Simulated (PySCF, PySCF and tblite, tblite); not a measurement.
# 5-fluoro-1h-indazole (C7H5FN2): a path driven as a shift of bonds, and NMR exchange, part 2 of 2

PySCF and tblite. Atoms count from 0.

## 10. Shieldings, saddle of leg 1: PBE0/pcSseg-1

What the job is given:

```
{"job": {"kind": "nmr", "xc": "PBE0", "basis": "pcSseg-1", "pop": false}, "charge": 0, "multiplicity": 1}
F     -2.345073     0.498870     2.232465
C     -1.476068     0.325784     1.237882
C     -1.875045     0.769059    -0.050066
C     -1.039360     0.622372    -1.130481
C      0.221746     0.023563    -0.908284
N      1.177662    -0.285456    -1.817240
N      2.242409    -0.860924    -1.082409
C      1.924924    -0.886662     0.214894
C      0.616725    -0.400523     0.392134
C     -0.261233    -0.257432     1.492741
H     -2.864075     1.220405    -0.149029
H     -1.333059     0.944002    -2.130677
H      2.379696     0.130171    -1.755018
H      2.633704    -1.264605     0.950586
H     -0.002954    -0.578625     2.502502
```

Output:

```text
coarse grid: 13912 points
cycle   1  E = -478.3004011180  dE =  2.107e+00  |g| = 5.108e-01  |ddm| = 4.150e+00
cycle   2  E = -478.2847579045  dE =  1.564e-02  |g| = 6.140e-01  |ddm| = 1.090e+00
cycle   3  E = -478.3503138983  dE = -6.556e-02  |g| = 1.128e-01  |ddm| = 5.758e-01
cycle   4  E = -478.3525265870  dE = -2.213e-03  |g| = 5.222e-02  |ddm| = 1.665e-01
cycle   5  E = -478.3530715669  dE = -5.450e-04  |g| = 1.658e-02  |ddm| = 5.534e-02
cycle   6  E = -478.3531242948  dE = -5.273e-05  |g| = 6.095e-03  |ddm| = 2.307e-02
cycle   7  E = -478.3531323590  dE = -8.064e-06  |g| = 2.356e-03  |ddm| = 8.243e-03
final grid: 138904 points
cycle   8  E = -478.4146154975  dE = -3.853e-05  |g| = 7.344e-03  |ddm| = 5.133e-02
cycle   9  E = -478.4145986691  dE =  1.683e-05  |g| = 1.153e-02  |ddm| = 1.833e-02
cycle  10  E = -478.4146271126  dE = -2.844e-05  |g| = 2.423e-03  |ddm| = 1.215e-02
cycle  11  E = -478.4146284718  dE = -1.359e-06  |g| = 5.088e-04  |ddm| = 2.803e-03
cycle  12  E = -478.4146285210  dE = -4.918e-08  |g| = 1.853e-04  |ddm| = 6.121e-04
cycle  13  E = -478.4146285275  dE = -6.575e-09  |g| = 5.782e-05  |ddm| = 2.271e-04
cycle  14  E = -478.4146285282  dE = -6.506e-10  |g| = 2.534e-05  |ddm| = 8.410e-05
converged SCF energy = -478.4146285282

GIAO shielding tensors (ppm)
atom      isotropic    diamagn.    paramagn.     s11        s22        s33       span
  0 F      291.255     477.469    -186.214    215.254    291.689    366.822    151.568
  1 C       16.303     253.581    -237.277    -71.335     35.044     85.201    156.536
  2 C       60.567     255.881    -195.315    -28.231     48.380    161.552    189.783
  3 C       56.946     252.175    -195.229    -38.702     38.269    171.270    209.971
  4 C       27.660     251.103    -223.443    -38.063    -17.055    138.097    176.160
  5 N      -41.021     322.027    -363.048   -215.729    -83.355    176.021    391.750
  6 N      -44.841     323.745    -368.586   -238.225    -91.963    195.667    433.892
  7 C       35.804     245.374    -209.570    -52.002     33.070    126.343    178.345
  8 C       44.044     262.690    -218.646    -21.165     -4.734    158.031    179.196
  9 C       75.466     249.116    -173.651     -2.814     62.886    166.325    169.139
 10 H       23.873      28.620      -4.746     19.742     24.850     27.028      7.286
 11 H       23.067      29.469      -6.402     18.514     24.054     26.632      8.117
 12 H       17.725      25.548      -7.823      4.684     22.911     25.579     20.894
 13 H       22.687      29.474      -6.787     19.046     23.324     25.693      6.647
 14 H       23.638      29.900      -6.262     18.721     24.877     27.316      8.595
```

Wall time 36 s (1 thread of Arm Neoverse V1, shared host); peak memory 0.88 GiB.

Key values: HOMO -6.91 eV, LUMO -1.70 eV; dipole 1.38 D.

## 11. Shieldings, end: PBE0/pcSseg-1

What the job is given:

```
{"job": {"kind": "nmr", "xc": "PBE0", "basis": "pcSseg-1", "pop": false}, "charge": 0, "multiplicity": 1}
F     -1.851831     0.244446     1.734846
C     -0.982352     0.146047     0.726344
C     -1.415439     0.615306    -0.544309
C     -0.585763     0.552794    -1.634621
C      0.710502     0.007792    -1.454585
N      1.676907    -0.148276    -2.372735
N      2.670158    -0.694550    -1.693920
C      2.432890    -0.914498    -0.382493
C      1.130454    -0.461847    -0.163639
C      0.257594    -0.388393     0.951229
H     -2.425194     1.023746    -0.617242
H     -0.901081     0.908124    -2.616843
H      3.529870    -0.910633    -2.184775
H      3.177016    -1.358636     0.273566
H      0.537071    -0.733342     1.947548
```

Output:

```text
coarse grid: 13912 points
cycle   1  E = -478.3672363499  dE =  2.143e+00  |g| = 5.477e-01  |ddm| = 4.159e+00
cycle   2  E = -478.3189174956  dE =  4.832e-02  |g| = 7.603e-01  |ddm| = 1.339e+00
cycle   3  E = -478.4293630699  dE = -1.104e-01  |g| = 1.150e-01  |ddm| = 7.024e-01
cycle   4  E = -478.4315468027  dE = -2.184e-03  |g| = 5.660e-02  |ddm| = 1.265e-01
cycle   5  E = -478.4321929983  dE = -6.462e-04  |g| = 1.925e-02  |ddm| = 8.078e-02
cycle   6  E = -478.4322749391  dE = -8.194e-05  |g| = 7.049e-03  |ddm| = 2.954e-02
cycle   7  E = -478.4322852277  dE = -1.029e-05  |g| = 2.353e-03  |ddm| = 9.673e-03
cycle   8  E = -478.4322864799  dE = -1.252e-06  |g| = 3.803e-04  |ddm| = 3.100e-03
final grid: 138904 points
cycle   9  E = -478.4931662754  dE = -3.909e-05  |g| = 7.379e-03  |ddm| = 4.946e-02
cycle  10  E = -478.4931620592  dE =  4.216e-06  |g| = 9.171e-03  |ddm| = 1.740e-02
cycle  11  E = -478.4931788447  dE = -1.679e-05  |g| = 1.449e-03  |ddm| = 9.340e-03
cycle  12  E = -478.4931792191  dE = -3.744e-07  |g| = 4.086e-04  |ddm| = 1.684e-03
cycle  13  E = -478.4931792507  dE = -3.160e-08  |g| = 1.934e-04  |ddm| = 7.532e-04
cycle  14  E = -478.4931792587  dE = -7.937e-09  |g| = 3.085e-05  |ddm| = 2.483e-04
cycle  15  E = -478.4931792588  dE = -1.788e-10  |g| = 1.419e-05  |ddm| = 4.048e-05
converged SCF energy = -478.4931792588

GIAO shielding tensors (ppm)
atom      isotropic    diamagn.    paramagn.     s11        s22        s33       span
  0 F      296.546     476.923    -180.377    226.370    300.390    362.877    136.507
  1 C       17.907     250.831    -232.924    -69.220     37.994     84.948    154.168
  2 C       61.642     255.345    -193.703    -28.303     52.338    160.890    189.193
  3 C       56.755     252.738    -195.983    -40.558     41.960    168.864    209.421
  4 C       36.138     248.871    -212.733    -27.331     -6.256    142.001    169.331
  5 N      -55.720     328.850    -384.570   -287.641    -61.716    182.196    469.837
  6 N       29.439     330.295    -300.856   -100.672     57.613    131.374    232.046
  7 C       61.311     247.399    -186.087     -6.229     52.297    137.867    144.096
  8 C       59.777     258.113    -198.335     -5.648     18.045    166.935    172.583
  9 C       76.945     248.951    -172.006     -1.305     65.932    166.208    167.514
 10 H       24.008      29.271      -5.263     20.037     24.983     27.005      6.968
 11 H       23.283      28.626      -5.343     18.961     24.264     26.623      7.662
 12 H       21.251      29.609      -8.357     14.421     23.201     26.132     11.711
 13 H       23.406      29.860      -6.454     19.625     24.723     25.871      6.246
 14 H       23.859      30.340      -6.480     18.945     25.197     27.435      8.490
```

Run time: 37 s. Hardware: 1 thread of Arm Neoverse V1, shared host; peak memory 0.88 GiB.

This run: HOMO -6.28 eV, LUMO -1.24 eV; dipole 3.04 D.

## 12. Barriers, rates and exchange

What the job is given:

```
{"job": {"smiles": "Fc1ccc2[nH]ncc2c1", "charge": 0, "mult": 1, "motion": "shift", "what": "1,2-shift in an azole", "atoms": [12, 5, 6], "drives": [{"terms": [["d", [12, 5], 1], ["d", [12, 6], -1]], "neg": true, "n": 14}], "study": "path", "level": {"kind": "nmr", "xc": "PBE0", "basis": "pcSseg-1"}, "fields": [300, 400, 700], "first": 2, "seed": 715, "refine": {"xc": "PBE0", "basis": "def2-SVP"}, "kind": "path"}, "charge": 0, "multiplicity": 1}
F     -1.896262     0.284571     1.635923
C     -0.956901     0.152334     0.671638
C     -1.281237     0.616336    -0.609953
C     -0.374591     0.514014    -1.637290
C      0.858448    -0.063897    -1.343038
N      1.953543    -0.311798    -2.106041
N      2.931073    -0.892603    -1.400718
C      2.500140    -1.035202    -0.174518
C      1.179464    -0.531663    -0.042830
C      0.247692    -0.420445     0.991874
H     -2.254914     1.052753    -0.766283
H     -0.607981     0.866181    -2.629670
H      2.090437    -0.113269    -3.083243
H      3.122495    -1.482870     0.573540
H      0.456418    -0.763717     1.991836
```

Output:

```text
stationary points (kcal/mol above the start)
  n  kind          group   xTB      DFT    lowest mode
  0  minimum      Cs       0.00     0.00     140.2
  1  saddle       C1      48.92    53.52   -1634.6
  2  minimum      Cs       4.17     4.22     139.3

GFN2-xTB energies: T/K, barrier G, reaction G (kcal/mol), k forward, k back (1/s)
 150.00    44.84     4.24   2.88e-53   4.26e-47
 200.00    44.85     4.24   8.26e-37   3.57e-32
 250.00    44.85     4.25   6.48e-27   3.38e-23
 298.15    44.85     4.26   1.64e-20    2.2e-17
 350.00    44.86     4.28   1.42e-15   6.66e-13
 400.00    44.87     4.29   5.09e-12   1.13e-09
 500.00    44.89     4.33   4.96e-07   3.87e-05

PBE0-D3(BJ)/def2-SVP energies: T/K, barrier G, reaction G (kcal/mol), k forward, k back (1/s)
 150.00    50.68     4.59   9.13e-62   4.49e-55
 200.00    50.68     4.60   3.49e-43   3.71e-38
 250.00    50.68     4.61   5.16e-32   5.53e-28
 298.15    50.69     4.62   8.72e-25   2.13e-21
 350.00    50.69     4.64   3.23e-19   2.54e-16
 400.00    50.70     4.65   3.31e-15   1.15e-12
 500.00    50.73     4.69    1.4e-09   1.56e-07

PBE0/pcSseg-1 + D3(BJ) energies: T/K, barrier G, reaction G (kcal/mol), k forward, k back (1/s)
 150.00    49.44     4.29   5.83e-60   1.04e-53
 200.00    49.44     4.30   7.89e-42    3.9e-37
 250.00    49.44     4.31   6.25e-31   3.63e-27
 298.15    49.45     4.32   7.06e-24   1.03e-20
 350.00    49.46     4.33   1.92e-18   9.75e-16
 400.00    49.46     4.35   1.57e-14   3.74e-12
 500.00    49.49     4.38   4.87e-09   4.01e-07
```

Barriers by level (kcal/mol; entropies in cal/(mol K)). Zero-point and thermal terms come from xTB in every row. ΔG‡ leaves symmetry out; the rate counts equivalent paths (a factor of 2); effective ΔG‡, where given, is the barrier that would give that rate by Eyring's equation alone:

```
                 level    ΔE‡  with zero-point    ΔH‡   ΔS‡  ΔG‡ (298 K)  ΔE of reaction  k at 298 K (1/s)  effective ΔG‡
              GFN2-xTB  48.92            44.85  44.82  -0.1        44.85            4.17           1.6e-20          44.44
  PBE0-D3(BJ)/def2-SVP  54.76            50.68  50.66  -0.1        50.69            4.53           8.7e-25          50.28
PBE0/pcSseg-1 + D3(BJ)  53.52            49.44  49.42  -0.1        49.45            4.22           7.1e-24          49.04
```

Sites that the driver pairs across this motion, and where their lines would merge (no couplings; faster rotations or exchange between molecules can average them sooner):

```
nucleus        sites: shielding (ppm)  proton frequency (MHz)  spread (Hz)  coalescence (K)  lines at 298 K
    15N     N5: 68.5; N5 (end): -55.7                     700         8815        not given               –
    15N     N6: -90.7; N6 (end): 29.4                     700         8529        not given               –
    19F    F0: 301.0; F0 (end): 296.5                     700         2938        not given               –
    13C      C3: 71.0; C3 (end): 56.8                     700         2500        not given               –
    13C      C7: 47.2; C7 (end): 61.3                     700         2487        not given               –
    13C      C4: 45.4; C4 (end): 36.1                     700         1633        not given               –
     1H  H12: 22.14; H12 (end): 21.25                     700          623        not given               –
    13C      C8: 56.5; C8 (end): 59.8                     700          582        not given               –
```

A dash: the driver gave no coalescence for this row (it judged the minor form too scarce).

Rows that set an atom against itself at the end compare its shielding in the two forms.

## 13. What came out

This closing draws on all 2 parts.

```
                        quantity                               value
barrier (PBE0/pcSseg-1 + D3(BJ))  ΔE‡ 53.5, ΔG‡(298 K) 49.5 kcal/mol
              barrier (GFN2-xTB)                   ΔE‡ 48.9 kcal/mol
                   rate at 298 K                         7.1e-24 s⁻¹
                 end of the path         4.2 kcal/mol from the start
```

In words: The barrier is 53.5 kcal/mol at the DFT level (xTB: 48.9); with thermal terms and the count of paths the DFT value gives a rate of 7.1e-24 s⁻¹ at 298 K. An error of 1.4 kcal/mol changes that rate tenfold. The moving atom is hydrogen and the barrier is narrow, so tunnelling, which is left out, should speed the exchange.
